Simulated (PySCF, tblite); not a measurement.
**C₅H₁₀BrNSi: geometry, infrared bands and NMR shifts**

Wanted: the infrared bands and NMR shifts of C₅H₁₀BrNSi (`C=CCC[Si@@H](Br)N=C`), by calculation.

Computed with tblite 0.8.0 and PySCF 2.14.0, with density-fitted response routines of our own, on a single molecule in the gas phase. Atoms are numbered from 0 throughout.

## (1) The molecule as given

18 atoms, charge 0, multiplicity 1; geometry from: force field or distance geometry start.

Bonds of the start (Å): C0–C1 1.31, C1–C2 1.49, C2–C3 1.47, C3–Si4 1.84, Si4–Br5 2.27, Si4–N6 1.77, N6–C7 1.29, C0–H8 1.09, C0–H9 1.11, C1–H10 1.08, C2–H11 1.09, C2–H12 1.13, C3–H13 1.13, C3–H14 1.13, Si4–H15 1.50, C7–H16 1.08, C7–H17 1.09.

## (2) Relaxing the molecule with GFN2-xTB

The job: settings as JSON, then the geometry in Å.

```
{"job": {"kind": "relax", "xc": "GFN2-xTB", "basis": "xTB"}, "charge": 0, "multiplicity": 1}
C     -2.076800     1.448500    -0.208500
C     -1.994600     0.183500     0.120200
C     -1.381600    -0.869800    -0.744200
C     -0.223000    -1.488000    -0.073000
Si     1.158000    -0.369100     0.390500
Br     2.897200    -1.689500     1.008900
N      1.697800     0.717200    -0.892000
C      2.860800     1.251500    -0.768600
H     -1.712500     1.801200    -1.175500
H     -2.545800     2.164400     0.500600
H     -2.367700    -0.124500     1.090800
H     -1.193000    -0.451800    -1.730700
H     -2.203000    -1.642100    -0.870700
H      0.156300    -2.317900    -0.738800
H     -0.597200    -2.021300     0.846200
H      0.792600     0.490500     1.559800
H      3.282400     1.931700    -1.498000
H      3.441300     0.991600     0.112400
```

Started as:

```bash
> OMP_NUM_THREADS=1 python probes_run.py task.json out
```

This one command runs all jobs of the session in turn.

Log:

```text
step      E/eV     max force
  0    -667.15440    2.684
  1    -667.34183    1.875
  2    -667.38750    0.702
  3    -667.41356    0.532
  4    -667.45953    0.403
  5    -667.47722    0.482
  6    -667.49035    0.275
  7    -667.49669    0.191
  8    -667.50318    0.177
  9    -667.51254    0.265
 10    -667.52054    0.243
 11    -667.52780    0.245
 12    -667.53426    0.219
 13    -667.54149    0.220
 14    -667.54887    0.203
 15    -667.55457    0.159
 16    -667.55852    0.193
 17    -667.56255    0.219
 18    -667.56758    0.187
 19    -667.57307    0.173
 20    -667.57818    0.193
 21    -667.58262    0.223
 22    -667.58677    0.198
 23    -667.59123    0.152
 24    -667.59585    0.148
 25    -667.60005    0.157
 26    -667.60375    0.168
 27    -667.60723    0.142
 28    -667.61083    0.173
 29    -667.61479    0.195
 30    -667.61845    0.272
 31    -667.62209    0.220
 32    -667.62569    0.184
 33    -667.63079    0.171
 34    -667.63317    0.140
 35    -667.63684    0.112
 36    -667.63830    0.080
 37    -667.63954    0.090
 38    -667.64085    0.105
 39    -667.64249    0.112
 40    -667.64449    0.104
 41    -667.64636    0.127
 42    -667.64812    0.136
 43    -667.65010    0.109
 44    -667.65219    0.104
 45    -667.65385    0.079
 46    -667.65510    0.084
 47    -667.65616    0.086
 48    -667.65741    0.095
 49    -667.65853    0.079
 50    -667.65923    0.055
 51    -667.65982    0.057
 52    -667.66052    0.058
 53    -667.66138    0.069
 54    -667.66218    0.066
 55    -667.66273    0.059
 56    -667.66315    0.059
 57    -667.66355    0.049
 58    -667.66389    0.051
 59    -667.66415    0.041
 60    -667.66437    0.041
 61    -667.66460    0.042
 62    -667.66490    0.038
 63    -667.66525    0.042
 64    -667.66565    0.057
 65    -667.66612    0.064
 66    -667.66670    0.063
 67    -667.66728    0.053
 68    -667.66773    0.046
 69    -667.66804    0.038
 70    -667.66832    0.048
 71    -667.66865    0.049
 72    -667.66902    0.039
 73    -667.66935    0.045
 74    -667.66962    0.045
 75    -667.66989    0.051
 76    -667.67017    0.055
 77    -667.67043    0.041
 78    -667.67068    0.039
 79    -667.67090    0.037
 80    -667.67104    0.021
 81    -667.67112    0.014
 82    -667.67117    0.014
 83    -667.67122    0.017
 84    -667.67130    0.020
 85    -667.67139    0.020
 86    -667.67147    0.017
 87    -667.67155    0.020
 88    -667.67161    0.020
 89    -667.67168    0.024
 90    -667.67177    0.026
 91    -667.67190    0.026
 92    -667.67206    0.028
 93    -667.67222    0.030
 94    -667.67234    0.027
 95    -667.67243    0.026
 96    -667.67251    0.025
 97    -667.67260    0.028
 98    -667.67271    0.046
 99    -667.67283    0.044
100    -667.67297    0.036
101    -667.67310    0.025
102    -667.67319    0.020
103    -667.67324    0.016
104    -667.67329    0.016
105    -667.67332    0.012
106    -667.67334    0.009
```

Along the way: (not every step is listed)

```
step  energy from step 0 (eV)  largest force (eV/Å)
   0                   0.0000                2.6838
   1                  -0.1874                1.8751
   2                  -0.2331                0.7016
   3                  -0.2592                0.5323
   4                  -0.3051                0.4028
   5                  -0.3228                0.4820
   6                  -0.3360                0.2752
   7                  -0.3423                0.1907
   8                  -0.3488                0.1771
  17                  -0.4081                0.2191
  26                  -0.4493                0.1684
  35                  -0.4824                0.1124
  44                  -0.4978                0.1038
  53                  -0.5070                0.0690
  62                  -0.5105                0.0378
  71                  -0.5142                0.0490
  80                  -0.5166                0.0215
  89                  -0.5173                0.0239
  98                  -0.5183                0.0464
 101                  -0.5187                0.0251
 102                  -0.5188                0.0203
 103                  -0.5188                0.0158
 104                  -0.5189                0.0156
 105                  -0.5189                0.0117
 106                  -0.5189                0.0094
```

Distances of close pairs at the start and the end, largest changes first:

```
   bond  before (Å)  after (Å)  change (Å)
  C2–C3       1.475      1.529      +0.055
 C3–Si4       1.837      1.891      +0.054
Si4–H15       1.497      1.450      -0.046
 Si4–N6       1.765      1.720      -0.046
 C2–H12       1.135      1.095      -0.039
 C3–H13       1.130      1.093      -0.037
  N6–C7       1.286      1.249      -0.037
  C0–H9       1.111      1.077      -0.034
```

The end geometry stands in the next job.

## (3) Infrared spectrum with GFN2-xTB

The job: settings as JSON, then the geometry in Å.

```
{"job": {"kind": "ir", "xc": "GFN2-xTB", "basis": "xTB"}, "charge": 0, "multiplicity": 1}
C     -2.074754     1.457788    -0.088715
C     -2.022718     0.147652     0.058326
C     -1.249099    -0.771477    -0.830000
C     -0.155265    -1.498224    -0.046272
Si     1.074544    -0.284951     0.722600
Br     2.796024    -1.497712     1.498824
N      1.592312     0.829135    -0.480617
C      2.711735     1.058132    -0.985700
H     -1.555941     1.954828    -0.891863
H     -2.638094     2.087803     0.578815
H     -2.547723    -0.333849     0.874938
H     -0.798338    -0.202739    -1.645090
H     -1.930714    -1.510094    -1.264909
H      0.360409    -2.200053    -0.706532
H     -0.613019    -2.093611     0.747116
H      0.609607     0.503541     1.847783
H      2.801423     1.831085    -1.743314
H      3.630851     0.529062    -0.716086
```

Log:

```text
mode    cm-1     km/mol
  1      24.1      1.43
  2      55.6      0.38
  3      77.9      0.22
  4      84.3      6.37
  5      97.3      5.35
  6     119.6      4.14
  7     178.3     20.78
  8     236.9     12.27
  9     316.2     10.78
 10     335.2      6.53
 11     420.1     39.56
 12     432.3     12.26
 13     457.3     12.41
 14     630.6      7.36
 15     646.8    116.90
 16     655.1    129.68
 17     709.9    181.40
 18     777.6     65.02
 19     814.1    147.70
 20     896.4     11.23
 21     923.2     10.25
 22     948.3      0.71
 23    1006.1      6.27
 24    1023.3     13.93
 25    1043.4     10.86
 26    1081.2      5.05
 27    1143.7     18.62
 28    1174.3     12.74
 29    1197.2      3.81
 30    1286.2      2.47
 31    1298.9      5.31
 32    1329.1      0.11
 33    1416.9      0.75
 34    1444.0      6.70
 35    1470.0      0.66
 36    1483.9      2.03
 37    1720.7      8.73
 38    1758.1    104.18
 39    2370.2    211.58
 40    2884.4     57.31
 41    2935.6     50.22
 42    2952.7     29.88
 43    2970.4     33.09
 44    2990.5     33.63
 45    2992.3     36.00
 46    3041.9     48.05
 47    3100.0     14.31
 48    3125.3     50.05
```

Which atoms move in the most intense modes:

```
cm⁻¹  km/mol                        atoms
 647   116.9                     H15 66 %
 655   129.7                     H15 85 %
 710   181.4   Si4 32 %, C3 22 %, N6 12 %
 778    65.0  C3 33 %, H13 27 %, H14 11 %
 814   147.7            Si4 40 %, N6 18 %
1758   104.2             N6 49 %, C7 48 %
2370   211.6                     H15 97 %
2884    57.3                     H17 93 %
```

## (4) Nuclear shieldings: PBE0/pcSseg-1

The job, as its differences from that of step 3:

```diff
@@ -1,2 +1,2 @@
-{"job": {"kind": "ir", "xc": "GFN2-xTB", "basis": "xTB"}, "charge": 0, "multiplicity": 1}
+{"job": {"kind": "nmr", "xc": "PBE0", "basis": "pcSseg-1"}, "charge": 0, "multiplicity": 1}
 C     -2.074754     1.457788    -0.088715
```

Level: GIAO PBE0/pcSseg-1 NMR shielding, non-relativistic, gas phase.

Log:

```text
coarse grid: 69488 points
cycle   1  E = -3113.8663762707  dE = -3.736e-01  |g| = 8.299e-01  |ddm| = 3.877e+00
cycle   2  E = -3113.8105600764  dE =  5.582e-02  |g| = 7.841e-01  |ddm| = 1.004e+00
cycle   3  E = -3113.9125787539  dE = -1.020e-01  |g| = 3.384e-01  |ddm| = 8.189e-01
cycle   4  E = -3113.9362926714  dE = -2.371e-02  |g| = 7.096e-02  |ddm| = 2.674e-01
cycle   5  E = -3113.9374630076  dE = -1.170e-03  |g| = 1.382e-02  |ddm| = 6.766e-02
cycle   6  E = -3113.9375056516  dE = -4.264e-05  |g| = 2.815e-03  |ddm| = 1.272e-02
cycle   7  E = -3113.9375071777  dE = -1.526e-06  |g| = 1.093e-03  |ddm| = 3.053e-03
final grid: 145752 points
cycle   8  E = -3113.9374675812  dE =  1.233e-07  |g| = 1.379e-03  |ddm| = 2.690e-03
cycle   9  E = -3113.9374670727  dE =  5.085e-07  |g| = 1.990e-03  |ddm| = 2.664e-03
cycle  10  E = -3113.9374680462  dE = -9.735e-07  |g| = 2.459e-04  |ddm| = 1.570e-03
cycle  11  E = -3113.9374680612  dE = -1.495e-08  |g| = 2.576e-05  |ddm| = 2.060e-04
cycle  12  E = -3113.9374680613  dE = -1.287e-10  |g| = 9.036e-06  |ddm| = 2.631e-05
converged SCF energy = -3113.9374680613

GIAO shielding tensors (ppm)
atom      isotropic    diamagn.    paramagn.     s11        s22        s33       span
  0 C       61.078     254.075    -192.997    -51.420     76.375    158.278    209.698
  1 C       40.200     259.332    -219.133    -81.280     47.074    154.805    236.085
  2 C      152.882     248.182     -95.300    142.618    149.585    166.443     23.825
  3 C      163.399     255.759     -92.360    149.850    158.421    181.925     32.076
  4 Si     352.677     879.695    -527.018    314.369    354.542    389.121     74.753
  5 Br    2710.250    3125.869    -415.618   2598.940   2662.992   2868.820    269.880
  6 N     -146.409     333.132    -479.541   -532.281   -181.656    274.709    806.990
  7 C       10.537     250.652    -240.115    -81.679    -20.560    133.849    215.528
  8 H       25.976      31.839      -5.863     22.214     25.498     30.217      8.003
  9 H       26.214      29.165      -2.950     23.169     25.452     30.021      6.851
 10 H       25.565      32.124      -6.559     22.692     25.527     28.477      5.785
 11 H       29.210      32.895      -3.686     25.993     28.175     33.461      7.468
 12 H       29.134      29.924      -0.790     24.412     27.382     35.608     11.196
 13 H       30.381      31.837      -1.456     25.379     30.415     35.349      9.969
 14 H       30.323      32.120      -1.797     25.689     30.685     34.596      8.907
 15 H       25.742      30.028      -4.286     20.661     25.952     30.613      9.952
 16 H       22.969      28.924      -5.955     21.340     23.010     24.557      3.217
 17 H       22.955      28.456      -5.501     20.776     21.404     26.684      5.908
```

Wall time 55 s (1 thread of Arm Neoverse V2, shared host); peak memory 0.93 GiB.

The references, computed at this level on geometries of the same kind, shield at (ppm): ¹H TMS 31.72, ¹³C TMS 186.9, ²⁹Si TMS 349.2, ¹⁵N NH3 267.7, ⁷⁹Br HBr 2622. Their shielding less the atom's gives the shift. The references are single molecules in the gas phase, so shifts against H2O, NH3, PH3, H3PO4 or CFCl3 are not on the usual liquid scales and can be off by tens of ppm.

```
atoms                               environment  σ (ppm)  δ (ppm)  δ scaled to CDCl3
   C7                                C=N carbon     10.5    176.4              170.2
   C1                                 alkene CH     40.2    146.7              141.3
   C0                      terminal =CH2 carbon     61.1    125.8              120.9
   C2                           allylic sp3 CH2    152.9     34.0               31.3
   C3                      sp3 CH2 bonded to Si    163.4     23.5               21.0
  H17                  hydrogen on a C=N carbon    22.95     8.76               8.37
  H16                  hydrogen on a C=N carbon    22.97     8.75               8.35
  H10                  hydrogen on an alkene CH    25.57     6.15               5.90
  H15  hydrogen on a silicon bonded to C, Br, N    25.74     5.98                  –
   H8        hydrogen on a terminal =CH2 carbon    25.98     5.74               5.52
   H9        hydrogen on a terminal =CH2 carbon    26.21     5.50               5.29
  H12            hydrogen on an allylic sp3 CH2    29.13     2.58               2.54
  H11            hydrogen on an allylic sp3 CH2    29.21     2.51               2.47
  H14       hydrogen on an sp3 CH2 bonded to Si    30.32     1.39               1.42
  H13       hydrogen on an sp3 CH2 bonded to Si    30.38     1.34               1.36
  Si4             silicon bonded to C, Br, N, H    352.7     -3.5                  –
  Br5                      bromine bonded to Si     2710      -88                  –
   N6                            imine nitrogen   -146.4    414.1                  –
```

The scaled column applies a straight-line fit of computed shieldings to shifts measured in CDCl3, with any fitted terms for Cl, Br or S neighbours (root-mean-square error 0.16 ppm for H, 1.9 ppm for C).

Charges from the same density, by scheme (e):

```
atoms  Mulliken    IAO  Hirshfeld  ESP fit
   C0     -0.12  -0.32      -0.10    -0.40
   C1     -0.29  -0.14      -0.04    -0.25
   C2     -0.17  -0.25      -0.07     0.17
   C3     -0.54  -0.54      -0.16    -0.34
  Si4      0.97   0.97       0.37     0.31
  Br5     -0.42  -0.31      -0.15    -0.20
   N6     -0.56  -0.53      -0.22    -0.42
   C7      0.06  -0.06       0.04     0.26
```

Mayer bond orders: C0–C1 1.98, C1–C2 1.02, C2–C3 1.02, C3–Si4 0.93, Si4–Br5 0.85, Si4–N6 0.98, N6–C7 1.96.

The fields below are evaluated on a grid from the run's orbitals.

Frontier orbitals at PBE0/pcSseg-1, with the share of their density that lies nearest to each atom:

```
orbital  energy (eV)                                     lies on
   HOMO        -7.24                 N6 55 %; Br5 10 %; H17 10 %
   LUMO        -1.07  C7 37 %; N6 31 %; H16, H17 about 10 % each
```

ELF in a plane through or near 5 of the atoms.

Ten even steps from '0' (0.00) to '9' (1.00):
```
0000000000000000000000000000
0000000000000000000000000000
0000000000000000000000000000
0000000000000001320000000000
0000003420000018996100000000
0000014740132019998321000000
0000014664688207995552100000
0000466338799401552764100000
0006999855777200378864200000
0006999737785101534652100000
0000464004632522674762000000
0000000002215965454662000000
0000024552248825300110000000
0000146774115548710000000000
0000146775101399960000000000
0000035675100189960000000000
0000002443100025410000000000
0000000111000000000000000000
0000000000000000000000000000
0000000000000000000000000000
```
The map spans 12.5 Å across and 9.7 Å up, centred on the molecule. Atoms in the plane (x, y in Å): C1 (2.0, 0.2), N6 (-1.6, 0.8), H8 (1.5, 2.1), H14 (0.7, -2.2), H17 (-3.7, 0.5).

log10 of the density (e/Å³) in the same plane.

Ten even steps from ' ' (-4.0) to '@' (2.0):
```
                                                        
                                                        
            ......            ....::::....              
          ..::::::....      ..::------::::..            
        ::::--====----::::::--==++++++==--::::..        
      ..::--==++++======------++******++==--::..        
      ::--==++********++++====++**####**++==--::        
    ..--==++****######**++======++**##**++==--::..      
    ..--++********##@@##**++====++**##**++==--::..      
    ..--==**********##**++++==++**##@@**++==--::..      
    ..::==========++****++++++++****##**++==--::        
      ::----======++++++**************++++==::..        
      ::----====++++++++****##**++++====----::..        
      ::--====++++++++++++**##****==----::::..          
      ::--====++++++======++****++==--::..              
      ..::--==========--====++++++==::..                
        ::::----==----::::--------::..                  
        ....::----::::::..::::::::..                    
              ......                                    
                                                        
```
The map spans 12.5 Å across and 9.7 Å up, centred on the molecule. Atoms in the plane (x, y in Å): C1 (2.0, 0.2), N6 (-1.6, 0.8), H8 (1.5, 2.1), H14 (0.7, -2.2), H17 (-3.7, 0.5).

On the surface of density 0.002 e/bohr³ the electrostatic potential runs from -0.97 V near N6 to 0.94 V near H16.

## (5) Results

| quantity | value |
| --- | --- |
| strongest single infrared mode (GFN2-xTB) | 2370 cm⁻¹, 212 km/mol |
| zero-point energy (GFN2-xTB) | 85.9 kcal/mol |
| ¹³C shifts against TMS (PBE0/pcSseg-1) | 176.4, 146.7, 125.8, 34.0, 23.5 ppm |
| ¹H shifts against TMS (PBE0/pcSseg-1) | 8.76, 8.75, 6.15, 5.98, 5.74, 5.50, 2.58, 2.51, 1.39, 1.34 ppm |
| ²⁹Si shifts against TMS (PBE0/pcSseg-1) | -3.5 ppm |
| ⁷⁹Br shifts against HBr (PBE0/pcSseg-1) | -88 ppm |
| ¹⁵N shifts against NH3 (PBE0/pcSseg-1) | 414.1 ppm |
| surface potential, least and greatest | -0.97 V and 0.94 V |

**Reading.** Over 106 steps the energy fell by 0.519 eV; of the close pairs, C2–C3 changed most, 1.475 to 1.529 Å. All 48 modes are real, so the xTB geometry is a minimum. The strongest single mode, at 2370 cm⁻¹, moves mainly H15. Unscaled tight-binding wavenumbers are off by several per cent, some by more. Its intensities can rank the bands wrongly. At PBE0/pcSseg-1: The widest tensor belongs to N6: span 807 ppm, with a paramagnetic part of -480 ppm. By nearest atom (PBE0/pcSseg-1), the HOMO sits on N6 55 %; Br5 10 % and the LUMO on C7 37 %; N6 31 %. Spin-orbit coupling is left out, which matters for shieldings and couplings at and beside the heavy atoms.
